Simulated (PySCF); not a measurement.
# C₅H₉BN−: magnetic properties

Aim: compute the magnetic properties of C₅H₉BN− (`C/C=C\C[BH2-]C#N`).

Computed with PySCF 2.14.0 and routines of our own; the level stands in each step. Atoms count from 0.

### 1 The starting structure

16 atoms, charge -1, multiplicity 1; geometry from: GFN2-xTB.

### 2 Magnetic properties: GIAO CAM-B3LYP/aug-pcSseg-1

The job: settings as JSON, then the geometry in Å.

```
{"job": {"kind": "mag", "xc": "CAM-B3LYP", "basis": "aug-pcSseg-1", "isotopologues": 2}, "charge": -1, "multiplicity": 1}
C     -2.024972     0.403635    -0.876134
C     -1.766597    -0.244706     0.454759
C     -0.599260    -0.190737     1.094365
C      0.637834     0.446249     0.623206
B      1.650608    -0.693945    -0.093471
C      2.914614     0.069312    -0.575206
N      3.859207     0.628901    -0.940021
H     -1.992993     1.493939    -0.796234
H     -1.260629     0.105349    -1.592731
H     -3.002398     0.120243    -1.268145
H     -2.598909    -0.793744     0.884252
H     -0.517316    -0.720654     2.040285
H      0.423022     1.240538    -0.094575
H      1.171390     0.890116     1.469177
H      1.986167    -1.538652     0.714093
H      1.112632    -1.206900    -1.055032
```

With the program's defaults for keys left out, this is: GIAO CAM-B3LYP/aug-pcSseg-1 magnetisability, rotational g tensor and spin-rotation constants, non-relativistic, gas phase.

Launch:

```bash
> OMP_NUM_THREADS=1 python excited_run.py task.json out
```

One launch serves the whole session: the jobs run in the order shown.

What it wrote:

```text
coarse grid: 13160 points
cycle   1  E = -275.2774297445  dE =  6.813e-01  |g| = 5.044e-01  |ddm| = 7.919e+00
cycle   2  E = -275.2856612746  dE = -8.232e-03  |g| = 5.718e-01  |ddm| = 2.732e+00
cycle   3  E = -275.3548715530  dE = -6.921e-02  |g| = 1.308e-01  |ddm| = 1.163e+00
cycle   4  E = -275.3583959802  dE = -3.524e-03  |g| = 4.927e-02  |ddm| = 3.683e-01
cycle   5  E = -275.3589235509  dE = -5.276e-04  |g| = 1.270e-02  |ddm| = 1.243e-01
cycle   6  E = -275.3589626129  dE = -3.906e-05  |g| = 2.811e-03  |ddm| = 3.728e-02
cycle   7  E = -275.3589646695  dE = -2.057e-06  |g| = 1.398e-03  |ddm| = 1.131e-02
final grid: 126592 points
cycle   8  E = -275.4159140992  dE = -3.522e-05  |g| = 4.342e-03  |ddm| = 2.331e-01
cycle   9  E = -275.4159147764  dE = -6.772e-07  |g| = 4.139e-03  |ddm| = 2.923e-02
cycle  10  E = -275.4159190204  dE = -4.244e-06  |g| = 4.262e-04  |ddm| = 1.079e-02
cycle  11  E = -275.4159190524  dE = -3.194e-08  |g| = 2.456e-04  |ddm| = 1.669e-03
cycle  12  E = -275.4159190664  dE = -1.404e-08  |g| = 7.495e-05  |ddm| = 7.758e-04
cycle  13  E = -275.4159190675  dE = -1.105e-09  |g| = 2.735e-05  |ddm| = 2.225e-04
cycle  14  E = -275.4159190677  dE = -1.634e-10  |g| = 7.803e-06  |ddm| = 6.608e-05
converged SCF energy = -275.4159190677

Magnetisability tensor (1e-30 J/T^2)
    -1202.63      -26.83       58.30
      -26.83    -1207.03      -29.94
       58.30      -29.94    -1159.05
isotropic -1189.57   principal values   -1244.10  -1221.37  -1103.24
isotropic susceptibility -71.638 1e-6 cm^3/mol

Inertial axes            a          b          c
rot. const./GHz      6.5370     1.1017     1.0194
chi total           -73.493    -67.891    -73.528
chi diamagnetic    -309.916  -1183.662  -1278.654
chi paramagnetic    236.423   1115.771   1205.126
quadrupole/D A      -30.918     17.212     13.706
g nuclear            0.6642     0.5495     0.5549
g electronic        -0.7261    -0.5775    -0.5771
g total             -0.0619    -0.0280    -0.0222

Spin-rotation constants (kHz, H = +C I.J)
atom  isotope        aa         bb         cc
  4    11B        0.843      0.156      0.126
  6    14N        0.452      0.220      0.204
  7     1H       -0.626     -0.088      0.029
  8     1H       -0.087     -0.068     -0.064
  9     1H       -0.029     -0.086     -0.082
 10     1H        0.235     -0.058     -0.072
 11     1H       -0.607      0.136     -0.091
 12     1H       -0.616      0.030     -0.073
 13     1H       -0.441     -0.048     -0.036
 14     1H       -0.522      0.019     -0.060
 15     1H       -0.422     -0.041     -0.022
  0    13C*       0.995      0.144      0.140
  1    13C*       2.130      0.412      0.183
  2    13C*       2.338      0.608      0.196
  3    13C*       1.054      0.211      0.149
  5    13C*       0.814      0.521      0.476
* in the singly substituted isotopologue

Isotopologues: g along a, b, c
2H    at 7,8,9,10,11,12    -0.0473    -0.0260    -0.0207
13C   at 0                 -0.0610    -0.0277    -0.0220
```

It took 71 s on 1 thread of Intel Xeon Platinum 8488C, shared host; peak memory 1.3 GiB.

In short:

```
              quantity                      value
       magnetisability           -1190·10⁻³⁰ J/T²
  molar susceptibility         -71.6·10⁻⁶ cm³/mol
rotational g (a, b, c)  -0.0619, -0.0280, -0.0222
```

The fields below are evaluated on a grid from the run's orbitals.

Frontier orbitals at CAM-B3LYP/aug-pcSseg-1, with the share of their density that lies nearest to each atom:

```
orbital  energy (eV)                                   lies on
   HOMO        -3.69  C1 28 %; C2, C3 about 15 % each; B4 11 %
   LUMO         2.55          H9, H10 about 36 % each; H7 16 %
```

ELF in a plane through or near 6 of the atoms.

Ten even steps from ' ' (0.00) to '@' (1.00):
```
                                                        
                                                        
                                                        
                                                        
      --++++==--..              ..                      
    --**%%%%**==--..          --==--..  ....            
    ++%%@@%%####**==          **%%##====**##--          
    ++%%%%==++%%****..        ==####::##%%@@**          
    --**####%%--..%%::..::::  ..==--++**%%@@++          
    ..--==++**==##%%==%%##==..  --%%%%++--::            
      ..::--++**##==**@@##++====++--##==                
                ..::++##**%%--::@@::**%%**::            
                ..::..::::++....##++%%@@@@++            
                ....      ==@@%%==::**%%%%++            
                          @@@@@@##    ::::              
                          @@@@@@##                      
                          ==%%##--                      
                            ..                          
                                                        
                                                        
```
The map spans 12.8 Å across and 9.6 Å up, centred on the molecule. Atoms in the plane (x, y in Å): C0 (2.1, 0.9), C1 (1.7, -0.6), C2 (0.6, -1.1), C5 (-2.9, 0.7), N6 (-3.8, 1.3), H11 (0.4, -2.2).

log10 of the density (e/Å³) in the same plane.

Values, 10 rows by 14 columns:
```
-4.0 -4.0 -4.0 -4.0 -4.0 -4.0 -4.0 -4.0 -4.0 -4.0 -4.0 -4.0 -4.0 -4.0
-4.0 -3.6 -3.2 -3.1 -3.4 -4.0 -4.0 -4.0 -3.6 -3.6 -4.0 -4.0 -4.0 -4.0
-3.7 -2.5 -1.6 -1.4 -1.9 -2.8 -3.3 -2.7 -2.0 -2.0 -2.3 -3.1 -4.0 -4.0
-3.3 -1.7 -0.3  0.2 -0.6 -1.6 -2.0 -1.7 -0.6 -0.4 -0.8 -1.9 -3.2 -4.0
-3.3 -1.7 -0.4  0.5  0.5 -0.7 -0.9 -1.3 -0.4  1.4 -0.3 -1.7 -3.1 -4.0
-3.7 -2.6 -1.6 -0.8 -0.4 -0.2  0.1 -0.3 -0.1  0.1 -1.1 -2.4 -3.6 -4.0
-4.0 -3.7 -2.9 -2.1 -1.4 -0.9 -0.6  0.5  0.2 -0.1 -0.8 -2.5 -3.8 -4.0
-4.0 -4.0 -4.0 -2.9 -2.3 -2.1 -1.5  0.2 -0.7 -1.6 -1.9 -3.0 -4.0 -4.0
-4.0 -4.0 -4.0 -3.9 -3.4 -3.2 -2.5 -1.7 -2.0 -3.0 -3.4 -4.0 -4.0 -4.0
-4.0 -4.0 -4.0 -4.0 -4.0 -4.0 -3.8 -3.4 -3.6 -4.0 -4.0 -4.0 -4.0 -4.0
```
The map spans 12.8 Å across and 9.6 Å up, centred on the molecule. Atoms in the plane (x, y in Å): C0 (2.1, 0.9), C1 (1.7, -0.6), C2 (0.6, -1.1), C5 (-2.9, 0.7), N6 (-3.8, 1.3), H11 (0.4, -2.2).

On the surface of density 0.002 e/bohr³ the electrostatic potential runs from -5.40 V near N6 to -2.16 V near H9.

### 3 Magnetic properties: GIAO PBE0/3-21G

The job, as its differences from that of step 2:

```diff
@@ -1,2 +1,2 @@
-{"job": {"kind": "mag", "xc": "CAM-B3LYP", "basis": "aug-pcSseg-1", "isotopologues": 2}, "charge": -1, "multiplicity": 1}
+{"job": {"kind": "mag", "xc": "PBE0", "basis": "3-21G"}, "charge": -1, "multiplicity": 1}
 C     -2.024972     0.403635    -0.876134
```

With the program's defaults for keys left out, this is: GIAO PBE0/3-21G magnetisability, rotational g tensor and spin-rotation constants, non-relativistic, gas phase.

What it wrote:

```text
coarse grid: 13160 points
cycle   1  E = -273.6427627450  dE =  4.581e-01  |g| = 4.837e-01  |ddm| = 3.877e+00
cycle   2  E = -273.6425543916  dE =  2.084e-04  |g| = 5.362e-01  |ddm| = 1.284e+00
cycle   3  E = -273.7069615329  dE = -6.441e-02  |g| = 1.757e-01  |ddm| = 6.074e-01
cycle   4  E = -273.7136336310  dE = -6.672e-03  |g| = 4.878e-02  |ddm| = 1.781e-01
cycle   5  E = -273.7140912470  dE = -4.576e-04  |g| = 1.757e-02  |ddm| = 5.530e-02
cycle   6  E = -273.7141644045  dE = -7.316e-05  |g| = 5.324e-03  |ddm| = 2.293e-02
cycle   7  E = -273.7141720065  dE = -7.602e-06  |g| = 6.849e-04  |ddm| = 6.305e-03
final grid: 126592 points
cycle   8  E = -273.7243598722  dE = -3.784e-05  |g| = 6.202e-03  |ddm| = 2.166e-02
cycle   9  E = -273.7243602662  dE = -3.940e-07  |g| = 6.217e-03  |ddm| = 1.429e-02
cycle  10  E = -273.7243699972  dE = -9.731e-06  |g| = 1.413e-03  |ddm| = 7.441e-03
cycle  11  E = -273.7243703911  dE = -3.939e-07  |g| = 3.945e-04  |ddm| = 1.262e-03
cycle  12  E = -273.7243704261  dE = -3.504e-08  |g| = 6.222e-05  |ddm| = 4.197e-04
cycle  13  E = -273.7243704271  dE = -9.061e-10  |g| = 2.115e-05  |ddm| = 7.827e-05
converged SCF energy = -273.7243704271

Magnetisability tensor (1e-30 J/T^2)
    -1215.84      -23.49       56.73
      -23.49    -1226.42      -36.34
       56.73      -36.34    -1161.02
isotropic -1201.09   principal values   -1251.46  -1242.39  -1109.42
isotropic susceptibility -72.331 1e-6 cm^3/mol

Inertial axes            a          b          c
rot. const./GHz      6.5370     1.1017     1.0194
chi total           -74.226    -67.953    -74.816
chi diamagnetic    -304.524  -1176.123  -1270.585
chi paramagnetic    230.298   1108.170   1195.769
quadrupole/D A      -28.187     16.296     11.891
g nuclear            0.6642     0.5495     0.5549
g electronic        -0.7073    -0.5736    -0.5727
g total             -0.0431    -0.0241    -0.0177

Spin-rotation constants (kHz, H = +C I.J)
atom  isotope        aa         bb         cc
  4    11B        0.611      0.114      0.093
  6    14N        0.401      0.198      0.183
  7     1H       -0.691     -0.099      0.022
  8     1H       -0.157     -0.077     -0.067
  9     1H       -0.100     -0.095     -0.092
 10     1H        0.145     -0.064     -0.085
 11     1H       -0.620      0.119     -0.100
 12     1H       -0.664      0.021     -0.079
 13     1H       -0.498     -0.054     -0.045
 14     1H       -0.547      0.017     -0.060
 15     1H       -0.454     -0.038     -0.023
  0    13C*       0.733      0.107      0.100
  1    13C*       1.627      0.330      0.133
  2    13C*       1.840      0.467      0.143
  3    13C*       0.789      0.153      0.106
  5    13C*       0.638      0.408      0.374
* in the singly substituted isotopologue
```

Wall time 7.8 s (1 thread of Intel Xeon Platinum 8488C, shared host); peak memory 0.54 GiB.

Key values:

```
              quantity                      value
       magnetisability           -1201·10⁻³⁰ J/T²
  molar susceptibility         -72.3·10⁻⁶ cm³/mol
rotational g (a, b, c)  -0.0431, -0.0241, -0.0177
```

### 4 Magnetic properties: GIAO wB97X-D/ANO-RCC-VDZP

The job, as its differences from that of step 3:

```diff
@@ -1,2 +1,2 @@
-{"job": {"kind": "mag", "xc": "PBE0", "basis": "3-21G"}, "charge": -1, "multiplicity": 1}
+{"job": {"kind": "mag", "xc": "wB97X-D", "basis": "ANO-RCC-VDZP", "grid": 0, "scf": {"diis": false, "max_cycle": 99}}, "charge": -1, "multiplicity": 1}
 C     -2.024972     0.403635    -0.876134
```

Level: GIAO wB97X-D/ANO-RCC-VDZP magnetisability, rotational g tensor and spin-rotation constants, non-relativistic, gas phase.

What it wrote:

```text
final grid: 13160 points
cycle   1  E = -275.5015378977  dE =  7.457e-01  |g| = 4.901e-01  |ddm| = 5.394e+00
cycle   2  E = -275.5178849187  dE = -1.635e-02  |g| = 5.158e-01  |ddm| = 1.097e+00
cycle   3  E = -275.4678456441  dE =  5.004e-02  |g| = 7.227e-01  |ddm| = 8.507e-01
cycle   4  E = -275.3145954334  dE =  1.533e-01  |g| = 1.095e+00  |ddm| = 1.284e+00
cycle   5  E = -275.0059525773  dE =  3.086e-01  |g| = 1.642e+00  |ddm| = 1.894e+00
cycle   6  E = -274.1898673335  dE =  8.161e-01  |g| = 2.374e+00  |ddm| = 2.973e+00
cycle   7  E = -273.1744701077  dE =  1.015e+00  |g| = 3.180e+00  |ddm| = 4.233e+00
cycle   8  E = -268.4066565152  dE =  4.768e+00  |g| = 4.135e+00  |ddm| = 8.104e+00
cycle   9  E = -248.4266067681  dE =  1.998e+01  |g| = 7.129e+00  |ddm| = 1.264e+01
cycle  10  E = -228.3394884066  dE =  2.009e+01  |g| = 9.799e+00  |ddm| = 1.365e+01
[... 79 cycles left out ...]
cycle  90  E = 43.7104248461  dE = -6.472e+01  |g| = 1.708e+01  |ddm| = 1.073e+02
cycle  91  E = 108.4326820540  dE =  6.472e+01  |g| = 1.560e+01  |ddm| = 1.073e+02
cycle  92  E = 43.7104248461  dE = -6.472e+01  |g| = 1.708e+01  |ddm| = 1.073e+02
cycle  93  E = 108.4326820540  dE =  6.472e+01  |g| = 1.560e+01  |ddm| = 1.073e+02
cycle  94  E = 43.7104248461  dE = -6.472e+01  |g| = 1.708e+01  |ddm| = 1.073e+02
cycle  95  E = 108.4326820540  dE =  6.472e+01  |g| = 1.560e+01  |ddm| = 1.073e+02
cycle  96  E = 43.7104248461  dE = -6.472e+01  |g| = 1.708e+01  |ddm| = 1.073e+02
cycle  97  E = 108.4326820540  dE =  6.472e+01  |g| = 1.560e+01  |ddm| = 1.073e+02
cycle  98  E = 43.7104248461  dE = -6.472e+01  |g| = 1.708e+01  |ddm| = 1.073e+02
cycle  99  E = 108.4326820540  dE =  6.472e+01  |g| = 1.560e+01  |ddm| = 1.073e+02
SCF not converged, last energy = 108.4326820540
```

It took 22 s on 1 thread of Intel Xeon Platinum 8488C, shared host; peak memory 0.5 GiB.

Diagnosis: The SCF swings between two densities 64.72 Eh apart: plain iteration without DIIS overshoots. Cure: turn DIIS on. Numbers printed on the way are no properties of the molecule.

### 5 Magnetic properties side by side

```
                      level  ξ (10⁻³⁰ J/T²)     g(a)     g(b)  gap (eV)  functions   time
GIAO CAM-B3LYP/aug-pcSseg-1           -1190  -0.0619  -0.0280      6.24        263   71 s
            GIAO PBE0/3-21G           -1201  -0.0431  -0.0241      7.11         81  7.8 s
```

### 6 Summary of results

```
                                                    quantity                               value
       magnetisability (step 2, GIAO CAM-B3LYP/aug-pcSseg-1)                    -1190·10⁻³⁰ J/T²
  molar susceptibility (step 2, GIAO CAM-B3LYP/aug-pcSseg-1)                  -71.6·10⁻⁶ cm³/mol
rotational g (a, b, c) (step 2, GIAO CAM-B3LYP/aug-pcSseg-1)           -0.0619, -0.0280, -0.0222
                             magnetisability over the levels           -1201 to -1190·10⁻³⁰ J/T²
                                                        runs  1 failed, 0 ended on unsound input
```

In words: For an ion, the motion of the centre of mass in the field is left out. The magnetisability spreads by 1.0 % over 2 levels, from GIAO PBE0/3-21G (7.8 s) to GIAO CAM-B3LYP/aug-pcSseg-1 (71 s); the runs took 7.8 s to 71 s. Two levels can agree by chance, so this spread shows no convergence. Vibrational averaging and real surroundings are missing from these values.
